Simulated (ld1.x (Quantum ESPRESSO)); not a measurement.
# Tin: generating and testing an ultrasoft potential, part 2 of 2

Aim: build the potential from the settings below, then test how well it stands in for the atom: other configurations, scattering, ghost states and the plane-wave cutoff that it needs.

ld1.x (Quantum ESPRESSO) 7.5; PBE, scalar-relativistic. Earlier steps stand in the parts before.

**3. Testing the new file in other configurations**

File Sn.test.in:

```
 &input
   title='Sn', zed=50., rel=1, dft='PBE', iswitch=2,
   config='[Kr] 4d10 5s2 5p2'
 /
 &test
   file_pseudo='Sn.UPF', nconf=8,
   configts(1)='4s2 4p6 4d10 5s2 5p2',
   configts(2)='4s2 4p6 4d10 5s2 5p1',
   configts(3)='4s2 4p6 4d10 5s2 5p0',
   configts(4)='4s2 4p6 4d10 5s1 5p0',
   configts(5)='4s2 4p5 4d10 5s2 5p2',
   configts(6)='4s1 4p6 4d10 5s2 5p2',
   configts(7)='4s2 4p6 4d10 5s2 5p2.3',
   configts(8)='4s2 4p6 4d10 5s0 5p0'
 /
```

On the command line:

```bash
ld1.x < Sn.test.in > Sn.test.out
```

Sn.test.out, the pseudopotential blocks:

```text
     ---------------------- Testing the pseudopotential ----------------------

     Sn
     scalar relativistic calculation

     atomic number is 50.00   valence charge is 22.00
     dft =PBE   lsd =0 sic =0 latt =0  beta=0.20 tr2=1.0E-14
     mesh =1243 r(mesh) = 100.78374 xmin = -7.00 dx = 0.01250

     n l     nl             e AE (Ry)        e PS (Ry)    De AE-PS (Ry)
     1 0     4S   1( 2.00)       -9.84368       -9.84346       -0.00022
     2 1     4P   1( 6.00)       -6.59284       -6.59266       -0.00018
     3 2     4D   1(10.00)       -1.89914       -1.89902       -0.00012
     2 0     5S   1( 2.00)       -0.77532       -0.77527       -0.00006
     3 1     5P   1( 2.00)       -0.27151       -0.27149       -0.00002

     eps = 3.9E-15  iter =  8

     Etot =  -12354.410875 Ry,   -6177.205437 Ha, -168090.323077 eV
     Etotps =  -514.951562 Ry,    -257.475781 Ha,   -7006.272926 eV

     Ekin =     176.679321 Ry,      88.339660 Ha,    2403.844618 eV
     Encl =    -956.719502 Ry,    -478.359751 Ha,  -13016.831955 eV
     Ehrt =     359.425784 Ry,     179.712892 Ha,    4890.236919 eV
     Ecxc =    -126.278967 Ry,     -63.139483 Ha,   -1718.112871 eV
     (Ecc =     -84.574600 Ry,     -42.287300 Ha,   -1150.696058 eV)
     Epseu=      31.941803 Ry,      15.970901 Ha,     434.590363 eV

     ---------------------- End of pseudopotential test ----------------------

     ---------------------- Testing the pseudopotential ----------------------

     Sn
     scalar relativistic calculation

     atomic number is 50.00   valence charge is 22.00
     dft =PBE   lsd =0 sic =0 latt =0  beta=0.20 tr2=1.0E-14
     mesh =1243 r(mesh) = 100.78374 xmin = -7.00 dx = 0.01250

     n l     nl             e AE (Ry)        e PS (Ry)    De AE-PS (Ry)
     1 0     4S   1( 2.00)      -10.43088      -10.42894       -0.00194
     2 1     4P   1( 6.00)       -7.18006       -7.17930       -0.00076
     3 2     4D   1(10.00)       -2.48469       -2.48377       -0.00092
     2 0     5S   1( 2.00)       -1.30909       -1.30844       -0.00065
     3 1     5P   1( 1.00)       -0.75374       -0.75426        0.00052

     eps = 1.9E-15  iter =  9

     Etot =  -12353.905608 Ry,   -6176.952804 Ha, -168083.448573 eV
     Etotps =  -514.446022 Ry,    -257.223011 Ha,   -6999.394701 eV
     dEtot_ae =       0.505267 Ry
     dEtot_ps =       0.505540 Ry,   Delta E=      -0.000273 Ry

     Ekin =     175.606840 Ry,      87.803420 Ha,    2389.252778 eV
     Encl =    -943.957756 Ry,    -471.978878 Ha,  -12843.199548 eV
     Ehrt =     346.969109 Ry,     173.484555 Ha,    4720.755223 eV
     Ecxc =    -125.920872 Ry,     -62.960436 Ha,   -1713.240737 eV
     (Ecc =     -84.574600 Ry,     -42.287300 Ha,   -1150.696058 eV)
     Epseu=      32.856656 Ry,      16.428328 Ha,     447.037582 eV

     ---------------------- End of pseudopotential test ----------------------

     ---------------------- Testing the pseudopotential ----------------------

     Sn
     scalar relativistic calculation

     atomic number is 50.00   valence charge is 22.00
     dft =PBE   lsd =0 sic =0 latt =0  beta=0.20 tr2=1.0E-14
     mesh =1243 r(mesh) = 100.78374 xmin = -7.00 dx = 0.01250

     n l     nl             e AE (Ry)        e PS (Ry)    De AE-PS (Ry)
     1 0     4S   1( 2.00)      -11.12662      -11.12264       -0.00399
     2 1     4P   1( 6.00)       -7.87557       -7.87474       -0.00082
     3 2     4D   1(10.00)       -3.17575       -3.17431       -0.00144
     2 0     5S   1( 2.00)       -1.91763       -1.91636       -0.00127
     3 1     5P   1( 0.00)       -1.30765       -1.31013        0.00248

     eps = 6.0E-15  iter = 10

     Etot =  -12352.880119 Ry,   -6176.440059 Ha, -168069.496083 eV
     Etotps =  -513.418962 Ry,    -256.709481 Ha,   -6985.420845 eV
     dEtot_ae =       1.530756 Ry
     dEtot_ps =       1.532600 Ry,   Delta E=      -0.001844 Ry

     Ekin =     173.437780 Ry,      86.718890 Ha,    2359.741212 eV
     Encl =    -928.901748 Ry,    -464.450874 Ha,  -12638.352123 eV
     Ehrt =     332.852991 Ry,     166.426495 Ha,    4528.695647 eV
     Ecxc =    -125.534182 Ry,     -62.767091 Ha,   -1707.979558 eV
     (Ecc =     -84.574600 Ry,     -42.287300 Ha,   -1150.696058 eV)
     Epseu=      34.726197 Ry,      17.363098 Ha,     472.473977 eV

     ---------------------- End of pseudopotential test ----------------------

     ---------------------- Testing the pseudopotential ----------------------

     Sn
     scalar relativistic calculation

     atomic number is 50.00   valence charge is 22.00
     dft =PBE   lsd =0 sic =0 latt =0  beta=0.20 tr2=1.0E-14
     mesh =1243 r(mesh) = 100.78374 xmin = -7.00 dx = 0.01250

     n l     nl             e AE (Ry)        e PS (Ry)    De AE-PS (Ry)
     1 0     4S   1( 2.00)      -12.01256      -12.01028       -0.00228
     2 1     4P   1( 6.00)       -8.76001       -8.75923       -0.00078
     3 2     4D   1(10.00)       -4.04706       -4.04578       -0.00129
     2 0     5S   1( 1.00)       -2.64311       -2.64214       -0.00097
     3 1     5P   1( 0.00)       -1.96962       -1.97113        0.00151

     eps = 7.7E-15  iter =  8

     Etot =  -12350.603760 Ry,   -6175.301880 Ha, -168038.524645 eV
     Etotps =  -511.143370 Ry,    -255.571685 Ha,   -6954.459832 eV
     dEtot_ae =       3.807115 Ry
     dEtot_ps =       3.808192 Ry,   Delta E=      -0.001078 Ry

     Ekin =     172.032589 Ry,      86.016295 Ha,    2340.622614 eV
     Encl =    -909.165902 Ry,    -454.582951 Ha,  -12369.832257 eV
     Ehrt =     315.789950 Ry,     157.894975 Ha,    4296.541152 eV
     Ecxc =    -124.855761 Ry,     -62.427880 Ha,   -1698.749168 eV
     (Ecc =     -84.574600 Ry,     -42.287300 Ha,   -1150.696058 eV)
     Epseu=      35.055754 Ry,      17.527877 Ha,     476.957827 eV

     ---------------------- End of pseudopotential test ----------------------

     ---------------------- Testing the pseudopotential ----------------------

     Sn
     scalar relativistic calculation

     atomic number is 50.00   valence charge is 22.00
     dft =PBE   lsd =0 sic =0 latt =0  beta=0.20 tr2=1.0E-14
     mesh =1243 r(mesh) = 100.78374 xmin = -7.00 dx = 0.01250

     n l     nl             e AE (Ry)        e PS (Ry)    De AE-PS (Ry)
     1 0     4S   1( 2.00)      -11.06031      -11.06351        0.00320
     2 1     4P   1( 5.00)       -7.77986       -7.78038        0.00053
     3 2     4D   1(10.00)       -3.00090       -3.00115        0.00025
     2 0     5S   1( 2.00)       -1.48914       -1.49159        0.00245
     3 1     5P   1( 2.00)       -0.87330       -0.87176       -0.00154

     eps = 8.2E-16  iter = 21

     Etot =  -12347.243128 Ry,   -6173.621564 Ha, -167992.800913 eV
     Etotps =  -507.779274 Ry,    -253.889637 Ha,   -6908.688977 eV
     dEtot_ae =       7.167747 Ry
     dEtot_ps =       7.172288 Ry,   Delta E=      -0.004541 Ry

     Ekin =     182.038618 Ry,      91.019309 Ha,    2476.761573 eV
     Encl =    -927.465780 Ry,    -463.732890 Ha,  -12618.814779 eV
     Ehrt =     336.394406 Ry,     168.197203 Ha,    4576.879055 eV
     Ecxc =    -124.846443 Ry,     -62.423222 Ha,   -1698.622393 eV
     (Ecc =     -84.574600 Ry,     -42.287300 Ha,   -1150.696058 eV)
     Epseu=      26.099925 Ry,      13.049962 Ha,     355.107569 eV

     ---------------------- End of pseudopotential test ----------------------

     ---------------------- Testing the pseudopotential ----------------------

     Sn
     scalar relativistic calculation

     atomic number is 50.00   valence charge is 22.00
     dft =PBE   lsd =0 sic =0 latt =0  beta=0.20 tr2=1.0E-14
     mesh =1243 r(mesh) = 100.78374 xmin = -7.00 dx = 0.01250

     n l     nl             e AE (Ry)        e PS (Ry)    De AE-PS (Ry)
     1 0     4S   1( 1.00)      -11.09480      -11.10471        0.00991  !
     2 1     4P   1( 6.00)       -7.81016       -7.81368        0.00352
     3 2     4D   1(10.00)       -3.02276       -3.02569        0.00294
     2 0     5S   1( 2.00)       -1.49016       -1.49587        0.00571  !
     3 1     5P   1( 2.00)       -0.87364       -0.87034       -0.00330

     eps = 3.7E-15  iter = 16

     Etot =  -12343.960467 Ry,   -6171.980233 Ha, -167948.138030 eV
     Etotps =  -504.492190 Ry,    -252.246095 Ha,   -6863.965926 eV
     dEtot_ae =      10.450408 Ry
     dEtot_ps =      10.459372 Ry,   Delta E=      -0.008963 Ry

     Ekin =     183.598204 Ry,      91.799102 Ha,    2497.980825 eV
     Encl =    -925.652492 Ry,    -462.826246 Ha,  -12594.143739 eV
     Ehrt =     335.911905 Ry,     167.955952 Ha,    4570.314291 eV
     Ecxc =    -124.695081 Ry,     -62.347540 Ha,   -1696.563001 eV
     (Ecc =     -84.574600 Ry,     -42.287300 Ha,   -1150.696058 eV)
     Epseu=      26.345273 Ry,      13.172636 Ha,     358.445698 eV

     ---------------------- End of pseudopotential test ----------------------

     ---------------------- Testing the pseudopotential ----------------------

     Sn
     scalar relativistic calculation

     atomic number is 50.00   valence charge is 22.00
     dft =PBE   lsd =0 sic =0 latt =0  beta=0.20 tr2=1.0E-14
     mesh =1243 r(mesh) = 100.78374 xmin = -7.00 dx = 0.01250

     n l     nl             e AE (Ry)        e PS (Ry)    De AE-PS (Ry)
     1 0     4S   1( 2.00)       -9.69586       -9.69599        0.00013
     2 1     4P   1( 6.00)       -6.44499       -6.44498       -0.00001
     3 2     4D   1(10.00)       -1.75141       -1.75147        0.00007
     2 0     5S   1( 2.00)       -0.63645       -0.63652        0.00007
     3 1     5P   1( 2.30)       -0.14657       -0.14653       -0.00004

     eps = 3.3E-15  iter =  9

     Etot =  -12354.473285 Ry,   -6177.236643 Ha, -168091.172217 eV
     Etotps =  -515.013976 Ry,    -257.506988 Ha,   -7007.122106 eV
     dEtot_ae =      -0.062411 Ry
     dEtot_ps =      -0.062414 Ry,   Delta E=       0.000003 Ry

     Ekin =     176.823203 Ry,      88.411601 Ha,    2405.802233 eV
     Encl =    -959.943857 Ry,    -479.971928 Ha,  -13060.701528 eV
     Ehrt =     362.660555 Ry,     181.330277 Ha,    4934.248213 eV
     Ecxc =    -126.371436 Ry,     -63.185718 Ha,   -1719.370977 eV
     (Ecc =     -84.574600 Ry,     -42.287300 Ha,   -1150.696058 eV)
     Epseu=      31.817560 Ry,      15.908780 Ha,     432.899953 eV

     ---------------------- End of pseudopotential test ----------------------

     ---------------------- Testing the pseudopotential ----------------------

     Sn
     scalar relativistic calculation

     atomic number is 50.00   valence charge is 22.00
     dft =PBE   lsd =0 sic =0 latt =0  beta=0.20 tr2=1.0E-14
     mesh =1243 r(mesh) = 100.78374 xmin = -7.00 dx = 0.01250

     n l     nl             e AE (Ry)        e PS (Ry)    De AE-PS (Ry)
     1 0     4S   1( 2.00)      -12.96001      -12.96190        0.00189
     2 1     4P   1( 6.00)       -9.70479       -9.70555        0.00076
     3 2     4D   1(10.00)       -4.97482       -4.97520        0.00038
     2 0     5S   1( 0.00)       -3.40799       -3.40876        0.00077
     3 1     5P   1( 0.00)       -2.67002       -2.66939       -0.00062

     eps = 7.4E-15  iter =  8

     Etot =  -12347.581115 Ry,   -6173.790558 Ha, -167997.399466 eV
     Etotps =  -508.120420 Ry,    -254.060210 Ha,   -6913.330499 eV
     dEtot_ae =       6.829759 Ry
     dEtot_ps =       6.831142 Ry,   Delta E=      -0.001383 Ry

     Ekin =     170.048150 Ry,      85.024075 Ha,    2313.622950 eV
     Encl =    -887.878062 Ry,    -443.939031 Ha,  -12080.196448 eV
     Ehrt =     298.368398 Ry,     149.184199 Ha,    4059.508862 eV
     Ecxc =    -124.137899 Ry,     -62.068949 Ha,   -1688.982152 eV
     (Ecc =     -84.574600 Ry,     -42.287300 Ha,   -1150.696058 eV)
     Epseu=      35.478993 Ry,      17.739496 Ha,     482.716290 eV

     ---------------------- End of pseudopotential test ----------------------
```

Excitation and ionisation energies from 4s2 4p6 4d10 5s2 5p2, with the error of the potential.

| valence configuration | charge | ΔE all-electron (eV) | error AE − PS (meV) |
| --- | --- | --- | --- |
| 4s2 4p6 4d10 5s2 5p1 | +1 | 6.875 | -3.7 |
| 4s2 4p6 4d10 5s2 5p0 | +2 | 20.827 | -25 |
| 4s2 4p6 4d10 5s1 5p0 | +3 | 51.798 | -15 |
| 4s2 4p5 4d10 5s2 5p2 | +1 | 97.522 | -62 |
| 4s1 4p6 4d10 5s2 5p2 | +1 | 142.185 | -122 |
| 4s2 4p6 4d10 5s2 5p2.3 | -0.3 | -0.849 | 0.0 |
| 4s2 4p6 4d10 5s0 5p0 | +4 | 92.924 | -19 |

**4. Logarithmic derivatives**

Taken from the files of the generation run. The phase is arctan(r·u′/u) with u = r·R, unwrapped, with energies in Ry. A pole is an energy at which the radial function vanishes at the test radius. The pseudo phase is shifted by a multiple of π to meet the all-electron one at the reference energy. Levels narrower than the energy grid can be missing from the poles. The last column is the largest difference on the grid between −1 and +1 Ry.

| channel | radius (bohr) | reference (Ry) | poles AE | poles PS | window around the reference with phases within 0.05 rad (Ry) | largest difference near zero (rad) |
| --- | --- | --- | --- | --- | --- | --- |
| s | 1.50 | -0.78 | -9.24 | -9.24 | the whole range | 0.003 |
| p | 1.50 | -0.27 | -5.63 | -5.63 | the whole range | 0.000 |
| d | 1.50 | -1.90 | -0.00 | -0.00 | the whole range | 0.000 |

Phases (rad) along the scan:

```tsv
E (Ry)	s AE	s PS	p AE	p PS
-12.00	1.232	1.231	1.321	1.321
-11.52	1.170	1.169	1.309	1.309
-11.04	1.034	1.032	1.295	1.295
-10.56	0.533	0.530	1.277	1.277
-10.08	-1.017	-1.017	1.254	1.254
-9.60	-1.464	-1.464	1.224	1.224
-9.12	-1.593	-1.593	1.180	1.180
-8.64	-1.654	-1.655	1.109	1.110
-8.16	-1.692	-1.693	0.977	0.977
-7.68	-1.720	-1.720	0.646	0.646
-7.20	-1.742	-1.742	-0.336	-0.336
-6.72	-1.761	-1.762	-1.163	-1.163
-6.24	-1.778	-1.779	-1.432	-1.432
-5.76	-1.795	-1.796	-1.549	-1.549
-5.28	-1.812	-1.813	-1.615	-1.615
-4.80	-1.830	-1.830	-1.660	-1.660
-4.32	-1.848	-1.849	-1.693	-1.693
-3.84	-1.868	-1.869	-1.720	-1.720
-3.36	-1.891	-1.891	-1.744	-1.744
-2.88	-1.916	-1.916	-1.766	-1.766
-2.40	-1.945	-1.945	-1.788	-1.788
-1.92	-1.978	-1.979	-1.809	-1.809
-1.44	-2.019	-2.019	-1.831	-1.831
-0.96	-2.068	-2.068	-1.855	-1.855
-0.48	-2.130	-2.130	-1.882	-1.882
0.00	-2.210	-2.210	-1.911	-1.911
0.48	-2.314	-2.315	-1.946	-1.946
0.96	-2.455	-2.458	-1.986	-1.986
1.44	-2.647	-2.655	-2.035	-2.035
1.92	-2.901	-2.916	-2.095	-2.095
2.40	-3.204	-3.230	-2.173	-2.173
2.88	-3.513	-3.547	-2.276	-2.275
3.36	-3.776	-3.814	-2.414	-2.412
3.84	-3.978	-4.015	-2.604	-2.599
4.32	-4.126	-4.163	-2.858	-2.850
4.80	-4.236	-4.272	-3.168	-3.156
```

**5. Cutoff and ghost test in a Bessel basis**

A separate test, outside the generator: the pseudo-atom's Hamiltonian at the reference potential is diagonalised in spherical Bessel functions j_l(qr) that vanish at 20 bohr, with q² up to the cutoff.

All-electron valence levels (Ry): 4s -9.8437, 5s -0.7753, 4p -6.5928, 5p -0.2715, 4d -1.8991. The lowest levels of each channel (Ry) by cutoff; the last column sums, over occupied levels, occupation times the distance from the level at 400 Ry. A positive value at high cutoff is not a bound level.

```tsv
cutoff (Ry)	s #1	s #2	p #1	p #2	d #1	f #1	Σ f·Δε (mRy)
8	-8.2340	-0.5153	-3.9017	-0.0935	-0.0209	0.1045	39025.7
21	-9.7361	-0.7409	-6.2991	-0.2075	-0.6600	0.1045	14567.0
45	-9.8430	-0.7732	-6.5906	-0.2555	-1.5948	0.1045	3095.6
90	-9.8435	-0.7753	-6.5927	-0.2713	-1.8962	0.1045	31.6
110	-9.8436	-0.7753	-6.5927	-0.2714	-1.8985	0.1045	8.3
160	-9.8436	-0.7753	-6.5928	-0.2715	-1.8990	0.1045	2.6
230	-9.8436	-0.7753	-6.5928	-0.2715	-1.8992	0.1045	0.8
300	-9.8436	-0.7753	-6.5928	-0.2715	-1.8992	0.1045	0.2
400	-9.8436	-0.7753	-6.5928	-0.2715	-1.8993	0.1045	0.0
```

The sum stays within 10 mRy from 110 Ry and within 1 mRy from 230 Ry. The sum leaves out empty levels, which can need more. Ghost test: no level below the all-electron spectrum of its channel (s, p, d, f tested).

**6. Summary of results**

The summary covers parts 1 to 2.

```
                                                quantity                               value
               cutoffs for 10 and 1 mRy, occupied levels                   110 Ry and 230 Ry
                                            bound ghosts                          none found
                            largest test error (AE − PS)  -122 meV, for 4s1 4p6 4d10 5s2 5p2
largest phase difference near zero energy, channels read                           0.003 rad
         lowest eigenvalue of the overlap (Bessel basis)                           0.007 (p)
               density cutoff estimated by the generator                              471 Ry
```

The overlap operator is nearly singular (0.007). The worst unpolarised test, 4s1 4p6 4d10 5s2 5p2, is off by 122 meV on 142.2 eV; by total energies transferability rates as fair for so large an energy. That test lies far up in energy; among those under 40 eV, nearer to bonding, the largest error is 25 meV. The potential is hard: the looser tolerance needs 110 Ry. The slowest occupied level is 4d: taken alone it needs 110 Ry to come within 1 mRy, against 70 Ry for 5p. The Bessel-basis test finds no level below the valence levels. Near zero energy the phases of the channels with partial waves agree within 0.003 rad. All of this concerns the isolated atom, not yet a solid.

Timing: the calculation behind this took 1.9 s of wall time on one thread (processor not recorded).
